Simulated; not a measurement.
# Co: the cost of one run

Computed with an electronic-structure code (DFT PBEsol, scalar-relativistic, plane waves, PAW, unless a step's input says otherwise).

## (1) The system as given

Symmetry: R-3m, No. 166, trigonal system. Conventional cell: a = 2.652 Å, b = 2.652 Å, c = 5.137 Å, α = 90.00°, β = 90.00°, γ = 120.00°. Around Co (site symmetry -3m) lie 6 Co at 2.30 Å.

As a file:

```cif
data_structure
_symmetry_space_group_name_H-M 'R-3m:H'
_symmetry_Int_Tables_number 166
_cell_length_a 2.6521
_cell_length_b 2.6521
_cell_length_c 5.1372
_cell_angle_alpha 90.000
_cell_angle_beta 90.000
_cell_angle_gamma 120.000
_cell_volume 31.29
loop_
_atom_site_label
_atom_site_type_symbol
_atom_site_symmetry_multiplicity
_atom_site_Wyckoff_symbol
_atom_site_fract_x
_atom_site_fract_y
_atom_site_fract_z
_atom_site_occupancy
Co1 Co 3 a 0.00000 0.00000 0.00000 1
```

This is candidate A: alpha-mercury type (R-3m, No. 166).

(A quick probe on a coarse mesh, which set the mesh and smearing, is not shown.)

## (3) Rough relaxation on the coarse mesh (candidate A)

Input file input.yaml:

```yaml
crystal:
  lattice:
    - [1.3260657964, 0.7656044445, 1.7123874043]
    - [-1.3260657964, 0.7656044445, 1.7123874043]
    - [0.0, -1.531208889, 1.7123874043]
  atoms:
    - { symbol: Co, position: [0.0, 0.0, 0.0], spin: 1.91 }
basis:
  ecutwfc: 420
kpoints:
  mp_grid: { grid: [9, 9, 9] }
hamiltonian:
  xc: pbesol
scf:
  occupations: { method: gaussian, width: 0.1 }
  lower_state_search: "off"
output:
  forces: true
  stress: true
  eigenvalues: true
  populations: true
magnetization:
  spin_polarized: true
relax:
  adjacent_minimum: "off"
  f_tol: 0.04
  max_steps: 70
  cell: { stress_tol: 0.4 }
```

What time and memory should one allow on 1 thread of an x86-64 CPU, shared host?

About 22 s, with a peak of 0.33 GiB.
